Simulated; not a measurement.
Born–Oppenheimer molecular dynamics of a periodic cell of 21 atoms, Ba2H7O12 (host BaH4O6, host structure C2/c, one H atom removed). It goes on from the last frame of an earlier run, with new velocities.

Computed with an electronic-structure code, DFT PBE, scalar-relativistic, plane waves, PAW. Settings: accuracy low, cutoff 420 eV, k mesh 2x2x1, fermi-dirac smearing 0.05 eV, no spin polarisation.

```
ensemble        : NVT, Langevin thermostat
time step       : 0.5 fs
steps asked     : 160
set temperature : 1120 K
friction        : 0.05 /fs
seed            : 51161
```

Frames 5 fs apart, positions in Å, forces in eV/Å.

Velocities at 0.0 fs (Å/ps):

```
Ba 1.42 1.35 1.88
Ba 0.47 2.39 -1.54
H -56.02 -10.30 32.62
H 22.44 3.65 54.77
H 22.76 7.15 -49.98
H -7.57 -22.63 50.70
H -20.65 -53.98 10.94
H 18.90 -30.35 24.14
H 22.57 10.73 -18.80
O 16.95 7.93 -5.19
O 2.16 -1.95 7.06
O -8.62 -8.01 5.90
O 8.42 7.42 8.48
O -3.59 -1.18 -10.18
O -13.75 3.86 -19.49
O -8.33 -4.53 2.47
O -1.93 -5.50 6.28
O 1.54 -8.42 -4.23
O -8.20 -9.98 5.79
O 4.48 -5.95 -2.44
O -5.53 0.23 -3.94
```

```xyz
21
Lattice="5.4032 -3.1460 0.0000 5.4032 3.1460 0.0000 -2.2389 0.0000 8.7210" Properties=species:S:1:pos:R:3:forces:R:3 time_fs=0.0 energy_less_start_eV=0.000 T=1067
Ba 4.920 -2.220 2.030 -0.46 -1.82 -0.63
Ba 3.670 2.159 6.595 0.08 0.49 0.22
H 4.429 0.550 1.339 0.59 0.57 0.61
H 2.413 -0.649 6.248 0.47 0.16 -0.51
H 5.163 -0.580 8.048 0.40 -0.16 -0.74
H 2.981 -0.438 4.744 0.03 0.21 0.65
H 6.618 -0.109 0.466 -0.61 0.03 -1.93
H 5.514 0.294 2.733 -0.43 -1.31 1.71
H 0.767 0.728 9.599 0.27 -0.73 -0.07
O 8.568 0.154 3.971 -0.38 -0.51 -0.37
O 1.281 -0.534 0.429 0.58 -0.69 0.89
O 0.314 0.574 4.940 -1.10 -2.79 -1.87
O 7.376 0.341 8.362 -0.09 -0.91 0.41
O 8.108 -0.584 2.960 0.58 0.40 0.55
O 1.810 -1.257 1.464 -1.32 0.12 -0.87
O 0.639 1.478 5.673 0.58 2.63 2.19
O 7.115 1.081 7.321 -0.36 0.57 -1.43
O 5.129 -0.464 3.315 0.84 3.66 -0.42
O 3.778 0.125 0.787 -0.30 0.69 -0.80
O 2.868 -0.010 5.630 -0.04 -1.19 -0.29
O 4.223 -0.392 8.199 0.65 0.58 2.70
21
Lattice="5.4032 -3.1460 0.0000 5.4032 3.1460 0.0000 -2.2389 0.0000 8.7210" Properties=species:S:1:pos:R:3:forces:R:3 time_fs=5.0 energy_less_start_eV=0.171 T=1076
Ba 4.926 -2.217 2.035 -0.41 -2.06 -0.42
Ba 3.675 2.176 6.588 -0.02 0.49 -0.25
H 4.228 0.511 1.622 -0.57 -1.53 -1.39
H 2.602 -0.558 6.391 0.00 -0.46 -0.58
H 5.176 -0.511 7.879 -1.97 0.22 0.64
H 2.926 -0.582 4.787 0.04 0.25 0.80
H 6.512 -0.272 0.409 0.28 0.55 0.57
H 5.688 0.216 2.955 1.16 1.12 -0.02
H 0.817 0.790 9.520 0.23 -1.12 -0.59
O 8.635 0.194 3.935 -1.05 -1.25 -1.27
O 1.268 -0.545 0.462 -0.91 1.33 -2.13
O 0.265 0.495 4.937 -0.13 -0.27 0.29
O 7.418 0.376 8.409 0.06 -1.42 1.03
O 8.114 -0.584 2.897 1.15 1.15 1.53
O 1.755 -1.245 1.375 0.34 -1.91 2.16
O 0.587 1.475 5.689 -0.29 -0.04 0.16
O 7.105 1.046 7.357 -0.52 1.02 -2.17
O 5.141 -0.477 3.295 -0.83 1.65 1.16
O 3.752 0.075 0.795 1.09 3.17 2.06
O 2.891 -0.031 5.608 0.27 -0.49 -0.21
O 4.196 -0.403 8.181 2.09 -0.39 -1.36
21
Lattice="5.4032 -3.1460 0.0000 5.4032 3.1460 0.0000 -2.2389 0.0000 8.7210" Properties=species:S:1:pos:R:3:forces:R:3 time_fs=10.0 energy_less_start_eV=0.309 T=1152
Ba 4.928 -2.222 2.039 0.05 -1.77 -0.27
Ba 3.688 2.202 6.583 -0.15 0.41 -0.53
H 3.994 0.344 1.678 0.79 -0.15 1.06
H 2.835 -0.583 6.399 -0.20 -0.58 -0.41
H 5.041 -0.502 7.752 0.71 -0.10 0.31
H 2.956 -0.617 4.792 0.23 -0.56 -0.33
H 6.475 -0.282 0.412 0.62 0.37 -0.53
H 5.889 0.218 3.224 -1.09 -1.15 0.34
H 0.840 0.726 9.354 0.16 -0.61 -0.59
O 8.690 0.236 3.868 -1.11 -1.04 -0.59
O 1.257 -0.584 0.463 -2.61 3.84 -5.35
O 0.206 0.419 4.925 0.55 1.68 1.83
O 7.430 0.381 8.456 -0.06 -1.25 0.57
O 8.185 -0.580 2.879 0.83 0.88 1.10
O 1.716 -1.247 1.324 2.18 -4.43 5.44
O 0.549 1.478 5.718 -0.97 -2.12 -1.28
O 7.115 1.007 7.371 -0.39 0.70 -1.84
O 5.148 -0.467 3.287 1.12 3.61 0.47
O 3.766 0.038 0.788 -0.05 1.46 -0.25
O 2.894 -0.063 5.571 0.29 0.75 0.89
O 4.175 -0.422 8.166 -0.90 0.06 -0.05
21
Lattice="5.4032 -3.1460 0.0000 5.4032 3.1460 0.0000 -2.2389 0.0000 8.7210" Properties=species:S:1:pos:R:3:forces:R:3 time_fs=15.0 energy_less_start_eV=-0.313 T=1388
Ba 4.930 -2.233 2.048 0.72 -0.96 -0.22
Ba 3.703 2.229 6.585 -0.25 -0.10 -0.42
H 3.983 0.252 1.759 -0.46 0.55 -1.27
H 2.882 -0.784 6.343 -0.29 1.09 -1.11
H 5.090 -0.456 7.878 0.24 -0.11 -0.36
H 3.024 -0.721 4.771 0.03 1.01 0.82
H 6.520 -0.258 0.394 -0.30 0.42 -0.25
H 6.064 -0.064 3.511 -1.44 -0.30 -0.26
H 0.836 0.568 9.096 0.12 -0.07 0.74
O 8.703 0.285 3.800 -0.97 -0.66 0.35
O 1.221 -0.611 0.388 -0.20 0.51 -0.71
O 0.151 0.345 4.946 0.74 2.39 1.89
O 7.448 0.376 8.512 -0.65 -0.30 -1.62
O 8.270 -0.580 2.872 0.30 0.41 0.61
O 1.702 -1.298 1.344 -0.07 -0.92 0.92
O 0.507 1.458 5.712 -1.16 -2.72 -1.61
O 7.153 0.990 7.351 0.11 -0.35 0.11
O 5.129 -0.357 3.281 1.21 1.87 0.55
O 3.784 0.041 0.782 1.28 0.24 0.96
O 2.864 -0.124 5.561 0.55 -2.06 0.47
O 4.159 -0.431 8.156 0.51 0.06 0.43
21
Lattice="5.4032 -3.1460 0.0000 5.4032 3.1460 0.0000 -2.2389 0.0000 8.7210" Properties=species:S:1:pos:R:3:forces:R:3 time_fs=20.0 energy_less_start_eV=-0.548 T=1531
Ba 4.928 -2.239 2.044 1.08 -0.06 0.07
Ba 3.710 2.249 6.591 -0.31 -0.54 -0.31
H 3.962 0.349 1.665 -0.25 1.01 0.88
H 2.818 -0.869 6.253 -0.19 -0.21 0.51
H 5.146 -0.388 7.992 -1.06 -0.40 -0.80
H 3.220 -0.652 4.793 0.49 -0.05 -0.73
H 6.527 -0.072 0.331 -1.05 0.32 0.09
H 5.959 -0.363 3.747 0.16 0.34 0.24
H 0.824 0.448 9.004 0.61 -0.42 1.21
O 8.669 0.319 3.773 -0.59 -0.27 0.99
O 1.182 -0.635 0.311 1.43 -1.22 2.24
O 0.094 0.338 5.002 0.16 0.59 0.25
O 7.479 0.389 8.530 -0.51 -0.88 -0.69
O 8.356 -0.598 2.893 -0.13 -0.16 0.14
O 1.731 -1.342 1.388 -1.50 0.93 -2.02
O 0.440 1.399 5.693 -0.47 -0.73 -0.30
O 7.235 0.943 7.372 -0.34 0.31 -1.03
O 5.132 -0.217 3.266 -0.35 0.44 0.04
O 3.834 0.052 0.766 0.28 -0.07 -1.75
O 2.853 -0.199 5.556 0.01 0.60 0.22
O 4.148 -0.413 8.134 2.55 0.45 0.75
21
Lattice="5.4032 -3.1460 0.0000 5.4032 3.1460 0.0000 -2.2389 0.0000 8.7210" Properties=species:S:1:pos:R:3:forces:R:3 time_fs=25.0 energy_less_start_eV=-0.159 T=1264
Ba 4.914 -2.236 2.046 1.14 0.49 0.38
Ba 3.721 2.268 6.601 -0.37 -0.87 -0.56
H 3.913 0.551 1.596 0.26 -0.75 -1.01
H 2.700 -0.899 6.311 0.83 0.52 -1.83
H 5.160 -0.297 7.962 -0.45 -0.33 -0.18
H 3.388 -0.430 4.683 -0.65 -0.53 1.88
H 6.391 0.075 0.269 -0.31 0.08 -0.15
H 5.757 -0.472 3.895 0.00 0.57 0.10
H 0.728 0.295 9.091 1.47 -0.84 0.60
O 8.614 0.352 3.772 -0.27 -0.52 0.86
O 1.128 -0.662 0.275 1.73 -1.15 2.58
O 0.079 0.334 5.031 -0.82 -2.21 -1.89
O 7.481 0.382 8.522 -0.01 -2.26 2.84
O 8.437 -0.627 2.920 -0.30 -0.12 0.21
O 1.674 -1.366 1.408 -1.55 1.07 -2.30
O 0.375 1.336 5.689 0.56 2.29 1.67
O 7.313 0.887 7.410 -1.04 2.01 -4.50
O 5.130 -0.090 3.250 -0.30 -0.24 0.39
O 3.886 0.035 0.727 -1.38 1.84 0.57
O 2.833 -0.254 5.532 0.32 0.47 -0.17
O 4.186 -0.363 8.103 1.13 0.47 0.51
21
Lattice="5.4032 -3.1460 0.0000 5.4032 3.1460 0.0000 -2.2389 0.0000 8.7210" Properties=species:S:1:pos:R:3:forces:R:3 time_fs=30.0 energy_less_start_eV=-0.653 T=1202
Ba 4.912 -2.230 2.050 1.19 0.90 0.67
Ba 3.723 2.286 6.605 -0.41 -0.79 -0.72
H 4.058 0.652 1.454 0.14 0.29 0.74
H 2.752 -0.911 6.204 0.61 -0.68 0.18
H 5.140 -0.097 7.891 1.34 0.20 0.32
H 3.427 -0.321 4.782 0.43 -0.81 0.00
H 6.177 0.145 0.174 0.67 -0.23 -0.61
H 5.681 -0.414 3.935 -0.15 0.72 -0.20
H 0.727 0.101 9.235 0.63 -0.13 0.10
O 8.604 0.386 3.776 -0.19 -1.36 0.25
O 1.073 -0.690 0.318 1.30 -0.56 1.61
O 0.053 0.302 5.035 -0.13 0.43 -0.36
O 7.451 0.352 8.544 -0.42 -1.22 0.60
O 8.522 -0.658 2.947 -0.39 0.60 0.83
O 1.575 -1.338 1.427 -0.94 0.56 -1.26
O 0.361 1.365 5.713 -0.19 -0.20 0.02
O 7.372 0.878 7.378 -0.69 0.97 -2.11
O 5.100 0.013 3.258 0.00 -0.64 0.58
O 3.935 0.063 0.704 -0.59 0.01 -0.69
O 2.785 -0.251 5.510 -0.57 1.96 -0.41
O 4.238 -0.324 8.072 -1.65 -0.03 0.45
21
Lattice="5.4032 -3.1460 0.0000 5.4032 3.1460 0.0000 -2.2389 0.0000 8.7210" Properties=species:S:1:pos:R:3:forces:R:3 time_fs=35.0 energy_less_start_eV=-0.034 T=1031
Ba 4.918 -2.234 2.058 1.21 1.17 0.94
Ba 3.726 2.305 6.608 -0.40 -0.96 -0.86
H 4.093 0.830 1.415 -0.24 -1.83 -1.40
H 2.896 -1.025 6.074 -0.80 1.85 -0.34
H 5.163 0.142 7.906 -0.01 -0.69 0.41
H 3.477 -0.515 4.771 -1.73 1.46 1.04
H 6.189 0.128 0.107 -0.46 0.53 1.11
H 5.659 -0.238 3.924 1.74 -0.39 1.88
H 0.715 -0.161 9.562 2.53 0.76 -0.48
O 8.580 0.390 3.808 0.03 -2.26 -0.65
O 1.046 -0.685 0.343 0.42 0.11 0.25
O 0.022 0.250 5.013 0.63 2.90 0.91
O 7.412 0.334 8.574 -0.40 0.05 -2.26
O 8.567 -0.688 2.953 -0.51 1.50 1.55
O 1.460 -1.307 1.432 -0.06 -0.11 0.14
O 0.363 1.405 5.697 -0.95 -2.54 -1.40
O 7.427 0.876 7.317 -0.74 -0.23 0.94
O 5.080 0.071 3.265 -1.80 0.28 -1.60
O 3.956 0.109 0.681 -2.20 1.06 2.00
O 2.743 -0.212 5.471 2.89 -2.61 -0.87
O 4.305 -0.311 8.065 0.85 -0.06 -1.30
21
Lattice="5.4032 -3.1460 0.0000 5.4032 3.1460 0.0000 -2.2389 0.0000 8.7210" Properties=species:S:1:pos:R:3:forces:R:3 time_fs=40.0 energy_less_start_eV=-0.131 T=1035
Ba 4.932 -2.242 2.072 1.16 1.00 0.98
Ba 3.724 2.325 6.600 -0.39 -1.10 -0.85
H 4.167 0.799 1.361 0.07 -0.11 0.24
H 2.913 -0.885 6.078 -0.48 -0.53 1.70
H 5.181 0.266 8.093 -0.21 -1.06 0.06
H 3.391 -0.501 4.820 0.85 0.42 -1.66
H 6.093 0.086 0.098 0.26 -0.55 -0.76
H 5.733 -0.015 4.031 -1.27 0.43 -1.51
H 0.897 -0.217 9.681 -1.76 -0.53 0.33
O 8.580 0.353 3.860 0.11 -2.14 -0.88
O 1.032 -0.682 0.318 0.44 0.08 0.59
O -0.017 0.249 5.005 0.98 3.44 0.97
O 7.393 0.304 8.579 -0.22 0.83 -3.76
O 8.580 -0.708 2.984 -0.45 1.54 1.61
O 1.349 -1.291 1.441 0.01 0.00 0.03
O 0.356 1.429 5.667 -1.18 -3.02 -1.65
O 7.463 0.875 7.230 -0.92 -0.76 2.77
O 5.043 0.111 3.279 1.18 -0.62 1.46
O 3.954 0.143 0.672 1.63 0.70 -0.43
O 2.731 -0.201 5.441 -0.05 0.62 -0.10
O 4.356 -0.289 8.042 0.22 1.36 0.83
21
Lattice="5.4032 -3.1460 0.0000 5.4032 3.1460 0.0000 -2.2389 0.0000 8.7210" Properties=species:S:1:pos:R:3:forces:R:3 time_fs=45.0 energy_less_start_eV=-0.133 T=1014
Ba 4.941 -2.245 2.078 1.06 0.98 0.73
Ba 3.714 2.351 6.584 -0.20 -1.47 -0.73
H 4.242 0.845 1.349 0.14 -0.38 -0.17
H 2.844 -0.760 6.294 0.24 0.71 -2.25
H 5.212 0.217 8.294 0.22 -0.65 -0.32
H 3.398 -0.426 4.614 -1.04 0.34 2.50
H 6.094 -0.033 0.086 -0.93 0.10 0.54
H 5.726 0.073 3.903 2.17 -0.01 1.80
H 0.890 -0.181 9.838 1.35 0.76 -1.22
O 8.584 0.290 3.898 0.14 -0.66 0.05
O 1.012 -0.666 0.282 0.62 -0.35 1.74
O -0.036 0.283 5.003 0.96 2.91 0.56
O 7.383 0.294 8.562 -0.12 1.06 -3.84
O 8.589 -0.693 3.022 -0.48 0.18 0.53
O 1.293 -1.243 1.474 -0.08 0.53 -0.99
O 0.325 1.432 5.637 -0.96 -2.50 -1.36
O 7.485 0.867 7.179 -1.10 -0.54 3.14
O 5.011 0.161 3.323 -2.45 -0.34 -1.84
O 3.969 0.196 0.658 -1.57 -0.48 1.54
O 2.757 -0.195 5.424 1.22 -0.63 -0.21
O 4.392 -0.273 8.052 0.82 0.45 -0.19
```

Of the whole run (80 fs, mean temperature of the second half 1073 K): A run of 0.08 ps of so small a system gives no equilibrium averages. Limits of this set-up: coarse k mesh, odd electron count without spin, low accuracy level.

Time of the run: 15 min on 1 thread of Intel(R) Xeon(R) 6975P-C (Granite Rapids), on a shared host, peak memory 0.65 GiB.
